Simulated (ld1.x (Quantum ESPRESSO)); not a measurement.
# Ytterbium: generating and testing a PAW potential

Aim: build the potential from the settings below, then test how well it stands in for the atom: other configurations, scattering, ghost states and the plane-wave cutoff that it needs.

Program: ld1.x (Quantum ESPRESSO) 7.5. Reference atom: PBEsol, scalar-relativistic, spherical and spin-unpolarised. All values are calculated.

### Step 1. Settings

Typed settings, in words:

```
element                 : ytterbium (Yb, Z = 70)
type                    : PAW
frozen core             : [Kr] 4d10
valence charge          : 24
reference configuration : 4f14 5s2 5p6 5d0 6s2 6p0
partial waves           : 5s (bound): rcut 2.15, rcutus 2.30 bohr; 6s (bound): rcut 2.15, rcutus 2.30 bohr; 5p (bound): rcut 2.30, rcutus 2.80 bohr; 6p (bound, empty): rcut 2.30, rcutus 2.80 bohr; 5d (bound, empty): rcut 1.85, rcutus 2.15 bohr; 5d channel at 0.7 Ry: rcut 1.85, rcutus 2.15 bohr; 4f (bound): rcut 1.05, rcutus 1.25 bohr; 4f channel at 0.2 Ry: rcut 1.05, rcutus 1.25 bohr
local potential         : all-electron potential smoothed inside 2.30 bohr (lloc = -1)
core correction         : a·sin(br)/r model core inside 0.95 bohr
augmentation charge     : PSQ, inside the norm-conserving radii
```

The nodes and maxima of the atom's own shells, from an earlier all-electron run, set the scale for the radii.

All-electron outer shells of the reference configuration (PBEsol, scalar-relativistic, ld1.x):

```json
{"shell": "4p", "level (eV)": "-337.91", "outermost node (bohr)": "0.26", "outermost maximum (bohr)": "0.48"}
{"shell": "4d", "level (eV)": "-177.80", "outermost node (bohr)": "0.24", "outermost maximum (bohr)": "0.49"}
{"shell": "5s", "level (eV)": "-54.97", "outermost node (bohr)": "0.58", "outermost maximum (bohr)": "1.07"}
{"shell": "5p", "level (eV)": "-27.46", "outermost node (bohr)": "0.62", "outermost maximum (bohr)": "1.24"}
{"shell": "6s", "level (eV)": "-3.94", "outermost node (bohr)": "1.46", "outermost maximum (bohr)": "3.28"}
{"shell": "4f", "level (eV)": "-3.06", "outermost node (bohr)": "–", "outermost maximum (bohr)": "0.49"}
{"shell": "6p", "level (eV)": "-1.08", "outermost node (bohr)": "1.81", "outermost maximum (bohr)": "4.66"}
{"shell": "5d", "level (eV)": "-0.68", "outermost node (bohr)": "0.70", "outermost maximum (bohr)": "2.12"}
```

### Step 2. The generation run

Yb.in

```
 &input
   title='Yb', zed=70., rel=1, dft='PBESOL', iswitch=3,
   config='[Xe] 4f14 5d0 6s2 6p0',
   nld=4, rlderiv=3.05, eminld=-6.0, emaxld=5.0, deld=0.02
 /
 &inputp
   pseudotype=3, lpaw=.true., tm=.true., lloc=-1, rcloc=2.30,
   nlcc=.true., rcore=0.95,
   which_augfun='PSQ', rmatch_augfun_nc=.true.,
   file_pseudopw='Yb.UPF', file_wfcaegen='ae.wfc', file_wfcncgen='nc.wfc', file_beta='beta', file_chi='chi', file_wfcusgen='us.wfc'
 /
8
5S  1  0   2.00   0.00  2.15  2.30  0.0
6S  2  0   2.00   0.00  2.15  2.30  0.0
5P  2  1   6.00   0.00  2.30  2.80  0.0
6P  3  1   0.00   0.00  2.30  2.80  0.0
5D  3  2   0.00   0.00  1.85  2.15  0.0
5D  3  2   0.00   0.70  1.85  2.15  0.0
4F  4  3  14.00   0.00  1.05  1.25  0.0
4F  4  3   0.00   0.20  1.05  1.25  0.0
 &test
   configts(1)='4f14 5s2 5p6 5d0 6s2 6p0'
 /
```

On the command line:

```
$ ld1.x < Yb.in > Yb.out
```

The output, Yb.out (without the banner and most projector matrices):

```text
     Program LD1 v.7.5
     --------------------------- All-electron run ----------------------------

     Yb
     scalar relativistic calculation

     atomic number is 70.00
     dft =PBESOL   lsd =0 sic =0 latt =0  beta=0.20 tr2=1.0E-14
     Exchange-correlation= PBESOL
                           (   1   4  10   8   0   0   0)
     mesh =1269 r(mesh) =  99.63413 a.u. xmin = -7.00 dx = 0.01250
     1 Ry =  13.60569312 eV, c = 137.03599908

     n l     nl                  e(Ry)          e(Ha)          e(eV)
     1 0     1S 1( 2.00)     -4499.7418     -2249.8709    -61222.1055
     2 0     2S 1( 2.00)      -762.3879      -381.1940    -10372.8161
     2 1     2P 1( 6.00)      -671.9551      -335.9775     -9142.4144
     3 0     3S 1( 2.00)      -171.8240       -85.9120     -2337.7846
     3 1     3P 1( 6.00)      -144.5695       -72.2848     -1966.9685
     4 0     4S 1( 2.00)       -33.7819       -16.8909      -459.6255
     4 1     4P 1( 6.00)       -24.8361       -12.4180      -337.9119
     3 2     3D 1(10.00)      -111.3884       -55.6942     -1515.5160
     5 0     5S 1( 2.00)        -4.0404        -2.0202       -54.9721
     5 1     5P 1( 6.00)        -2.0182        -1.0091       -27.4595
     4 2     4D 1(10.00)       -13.0682        -6.5341      -177.8024
     4 3     4F 1(14.00)        -0.2249        -0.1124        -3.0596
     5 2     5D 1( 0.00)        -0.0499        -0.0249        -0.6784
     6 0     6S 1( 2.00)        -0.2893        -0.1447        -3.9362
     6 1     6P 1( 0.00)        -0.0797        -0.0398        -1.0841

     final scf error:  7.7E-15 reached in  34 iterations

     Etot =  -28110.876065 Ry,  -14055.438033 Ha, -382467.953163 eV

     Ekin =   30636.252158 Ry,   15318.126079 Ha,  416827.445300 eV
     Encl =  -69211.796673 Ry,  -34605.898336 Ha, -941674.466021 eV
     Eh   =   11041.470558 Ry,    5520.735279 Ha,  150226.860045 eV
     Exc  =    -576.802109 Ry,    -288.401054 Ha,   -7847.792487 eV

     normalization and overlap integrals

     s(1S/1S) =  1.000000  <r> =   0.0197  <r2> =    0.0005  r(max) =   0.0123
     s(2S/2S) =  1.000000  <r> =   0.0833  <r2> =    0.0082  r(max) =   0.0708
     s(2P/2P) =  1.000000  <r> =   0.0742  <r2> =    0.0067  r(max) =   0.0572
     s(3S/3S) =  1.000000  <r> =   0.2168  <r2> =    0.0537  r(max) =   0.1997
     s(3P/3P) =  1.000000  <r> =   0.2163  <r2> =    0.0542  r(max) =   0.1972
     s(4S/4S) =  1.000000  <r> =   0.4880  <r2> =    0.2689  r(max) =   0.4557
     s(4P/4P) =  1.000000  <r> =   0.5184  <r2> =    0.3059  r(max) =   0.4790
     s(3D/3D) =  1.000000  <r> =   0.1961  <r2> =    0.0451  r(max) =   0.1595
     s(5S/5S) =  1.000000  <r> =   1.2080  <r2> =    1.6462  r(max) =   1.0661
     s(5P/5P) =  1.000000  <r> =   1.4507  <r2> =    2.4070  r(max) =   1.2386
     s(4D/4D) =  1.000000  <r> =   0.5602  <r2> =    0.3646  r(max) =   0.4912
     s(4F/4F) =  1.000001  <r> =   0.7912  <r2> =    0.8859  r(max) =   0.4851
     s(5D/5D) =  1.000000  <r> =   3.8321  <r2> =   19.6663  r(max) =   2.1202
     s(6S/6S) =  1.000000  <r> =   3.9084  <r2> =   17.4593  r(max) =   3.2838
     s(6P/6P) =  1.000000  <r> =   5.7870  <r2> =   39.0182  r(max) =   4.6600

     ------------------------ End of All-electron run ------------------------

     --------------------- Generating PAW atomic setup --------------------

      Generating local potential from pseudized AE potential:
      Matching radius rcloc =   2.3000

      Local pseudo, rcloc= 2.285 Estimated cut-off energy=     4.80 Ry

      Computing core charge for nlcc:

       r > 0.95 : true rho core
       r < 0.95 : rho core = a sin(br)/r    a=  12.64  b=   2.90

      Integrated core pseudo-charge :   5.05
      Wfc-us  5S rcutus= 2.285  Estimated cut-off energy=    10.94 Ry
      Wfc-us  6S rcutus= 2.285  Estimated cut-off energy=    22.31 Ry
      Wfc-us  5P rcutus= 2.791  Estimated cut-off energy=    11.25 Ry
      Wfc-us  6P rcutus= 2.791  Estimated cut-off energy=    21.15 Ry
      Wfc-us  5D rcutus= 2.174  Estimated cut-off energy=    23.48 Ry
      Wfc-us  5D rcutus= 2.174  Estimated cut-off energy=    25.48 Ry
      Wfc-us  4F rcutus= 1.254  Estimated cut-off energy=   101.09 Ry
      Wfc-us  4F rcutus= 1.254  Estimated cut-off energy=   107.54 Ry

     Required augmentation: PSQ   radius:    2.800000

     Q pseudized with Bessel functions
     Expected ecutrho=     557.8722 due to l1=  2   l2=  3

     Estimated PAW energy =-1002.748477 Ryd

     The PAW screened D coefficients
     0.00151     1.62903     0.00000     0.00000     0.00000     0.00000
     0.00000     0.00000
     1.62903     0.88666     0.00000     0.00000     0.00000     0.00000
     0.00000     0.00000
     0.00000     0.00000    -1.35403     0.29517     0.00000     0.00000
     0.00000     0.00000
     0.00000     0.00000     0.29517     0.00862     0.00000     0.00000
     0.00000     0.00000
     0.00000     0.00000     0.00000     0.00000    -0.08353    -0.09368
     0.00000     0.00000
     0.00000     0.00000     0.00000     0.00000    -0.09368    -0.10090
     0.00000     0.00000
     0.00000     0.00000     0.00000     0.00000     0.00000     0.00000
    -4.60834    -2.33773
     0.00000     0.00000     0.00000     0.00000     0.00000     0.00000
    -2.33773    -1.18961

     The PAW descreened D coefficients (US)
     2.47048     0.32630     0.00000     0.00000     0.00000     0.00000
     0.00000     0.00000
     0.32630     0.31788     0.00000     0.00000     0.00000     0.00000
     0.00000     0.00000
     0.00000     0.00000     2.93746    -0.11521     0.00000     0.00000
     0.00000     0.00000
     0.00000     0.00000    -0.11521    -2.79023     0.00000     0.00000
     0.00000     0.00000
     0.00000     0.00000     0.00000     0.00000    -0.03792    -0.04466
     0.00000     0.00000
     0.00000     0.00000     0.00000     0.00000    -0.04466    -0.04105
     0.00000     0.00000
     0.00000     0.00000     0.00000     0.00000     0.00000     0.00000
     1.77742     1.27299
     0.00000     0.00000     0.00000     0.00000     0.00000     0.00000
     1.27299     0.84759

     ------------------- End of pseudopotential generation -------------------

     [... the all-electron block is printed once more ...]


     Computing logarithmic derivative in   3.06569
     Computing logarithmic derivative in   3.06569
     Computing the partial wave expansion
     R is outside the sphere for l=    0 j= 0.00
     R is outside the sphere for l=    0 j= 0.00
     R is outside the sphere for l=    1 j= 0.00
     R is outside the sphere for l=    1 j= 0.00
     R is outside the sphere for l=    2 j= 0.00
     R is outside the sphere for l=    2 j= 0.00
     R is outside the sphere for l=    3 j= 0.00
     R is outside the sphere for l=    3 j= 0.00

     ---------------------- Testing the pseudopotential ----------------------

     Yb
     scalar relativistic calculation

     atomic number is 70.00   valence charge is 24.00
     dft = SLA  PW   PSX  PSC   lsd =0 sic =0 latt =0  beta=0.20 tr2=1.0E-14
     mesh =1269 r(mesh) =  99.63413 xmin = -7.00 dx = 0.01250

     n l     nl             e AE (Ry)        e PS (Ry)    De AE-PS (Ry)
     4 3     4F   1(14.00)       -0.22488       -0.22527        0.00039
     1 0     5S   1( 2.00)       -4.04038       -4.04069        0.00031
     2 1     5P   1( 6.00)       -2.01824       -2.01852        0.00028
     3 2     5D   1( 0.00)       -0.04986       -0.04999        0.00013
     2 0     6S   1( 2.00)       -0.28930       -0.28940        0.00010
     3 1     6P   1( 0.00)       -0.07968       -0.07975        0.00007

     eps = 4.9E-16  iter = 13

     Etot =  -28110.876065 Ry,  -14055.438033 Ha, -382467.953163 eV
     Etotps = -1002.748522 Ry,    -501.374261 Ha,  -13643.088666 eV

     Ekin =     893.034043 Ry,     446.517021 Ha,   12150.347131 eV
     Encl =   -1798.727375 Ry,    -899.363688 Ha,  -24472.932680 eV
     Ehrt =     479.746260 Ry,     239.873130 Ha,    6527.280396 eV
     Ecxc =    -576.801449 Ry,    -288.400725 Ha,   -7847.783513 eV
     (Ecc =      -8.756740 Ry,      -4.378370 Ha,    -119.141512 eV)

     ---------------------- End of pseudopotential test ----------------------
```

It took 3.2 s on 1 thread of Neoverse-V1, shared host. (Generation and the later configuration tests together.)

All-electron and pseudo partial waves u(r) = r·R(r), from the program's wave files:

```tsv
r (bohr)	6p AE	6p PS
0.140	0.0615	0.0228
0.280	-0.0343	0.0873
0.420	-0.0959	0.1829
0.560	-0.0351	0.2941
0.700	0.0563	0.4028
0.840	0.1270	0.4920
0.980	0.1646	0.5480
1.120	0.1724	0.5628
1.260	0.1577	0.5349
1.400	0.1279	0.4692
1.540	0.0886	0.3754
1.680	0.0443	0.2659
1.820	-0.0021	0.1536
1.960	-0.0484	0.0490
2.100	-0.0934	-0.0408
2.240	-0.1362	-0.1130
2.380	-0.1764	-0.1689
2.520	-0.2137	-0.2124
2.660	-0.2481	-0.2480
2.800	-0.2795	-0.2795
2.940	-0.3080	-0.3080
3.080	-0.3337	-0.3337
3.220	-0.3565	-0.3565
3.360	-0.3766	-0.3766
3.500	-0.3942	-0.3942
3.640	-0.4091	-0.4091
```

[end of part 1 of 2]
